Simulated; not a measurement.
# NbSiAs: the cost of one run

Program: an electronic-structure code. Level of theory: DFT r2SCAN, scalar-relativistic, plane waves, PAW. These are calculated values, not measurements.

**1. The starting structure**

It takes space group P4/nmm (No. 129, tetragonal). Conventional cell: a = 3.504 Å, b = 3.504 Å, c = 7.917 Å, α = 90.00°, β = 90.00°, γ = 90.00°. Nb (site symmetry 4mm) is surrounded by 4 Si at 2.67 Å and 5 As at 2.69 to 2.84 Å. Si (site symmetry -4m2) has 4 Si at 2.48 Å and 4 Nb at 2.67 Å in its first shell of neighbours. As (site symmetry 4mm) is surrounded by 5 Nb at 2.69 to 2.84 Å.

Coordinates:

```cif
data_structure
_symmetry_space_group_name_H-M 'P 1'
_symmetry_Int_Tables_number 1
_cell_length_a 3.5042
_cell_length_b 3.5042
_cell_length_c 7.9167
_cell_angle_alpha 90.000
_cell_angle_beta 90.000
_cell_angle_gamma 90.000
_cell_volume 97.21
loop_
_atom_site_label
_atom_site_type_symbol
_atom_site_fract_x
_atom_site_fract_y
_atom_site_fract_z
_atom_site_occupancy
Nb1 Nb 0.50000 0.00000 0.25435 1
Nb2 Nb 0.00000 0.50000 0.74565 1
Si1 Si 0.00000 0.00000 0.00000 1
Si2 Si 0.50000 0.50000 0.00000 1
As1 As 0.50000 0.00000 0.61310 1
As2 As 0.00000 0.50000 0.38690 1
```

This cell was relaxed beforehand with the same method: volume 16.20 Å³/atom, gap on the mesh none (metal).

**2. The cell scaled to 0.97 of its volume**

Contents of input.yaml:

```yaml
crystal:
  lattice:
    - [3.4688127435, 0.0, 0.0]
    - [0.0, 3.4688127435, 0.0]
    - [0.0, 0.0, 7.8367583224]
  atoms:
    - { symbol: Nb, position: [0.5, 0.0, 0.2543494417] }
    - { symbol: Nb, position: [0.0, 0.5, 0.7456505583] }
    - { symbol: Si, position: [0.0, 0.0, 0.0] }
    - { symbol: Si, position: [0.5, 0.5, 0.0] }
    - { symbol: As, position: [0.5, 0.0, 0.6130969086] }
    - { symbol: As, position: [0.0, 0.5, 0.3869030914] }
basis:
  ecutwfc: 500
kpoints:
  mp_grid: { grid: [10, 10, 6] }
hamiltonian:
  xc: r2scan
scf:
  occupations: { method: gaussian, width: 0.1 }
output:
  forces: true
  stress: true
  eigenvalues: true
relax:
  adjacent_minimum: "off"
  f_tol: 0.01
  max_steps: 30
  cell: { stress_tol: 0.1, fix: [volume] }
```

On the command line:

```console
> dft run input.yaml --threads 1 --pin off --max-ram 2560MiB --backend cpu --events-out ev --progress --plain --runs-dir out
```

Q: Estimate wall time and peak memory on 1 thread of Arm Neoverse V1, shared host.

About 3 min, with a peak of 0.74 GiB.
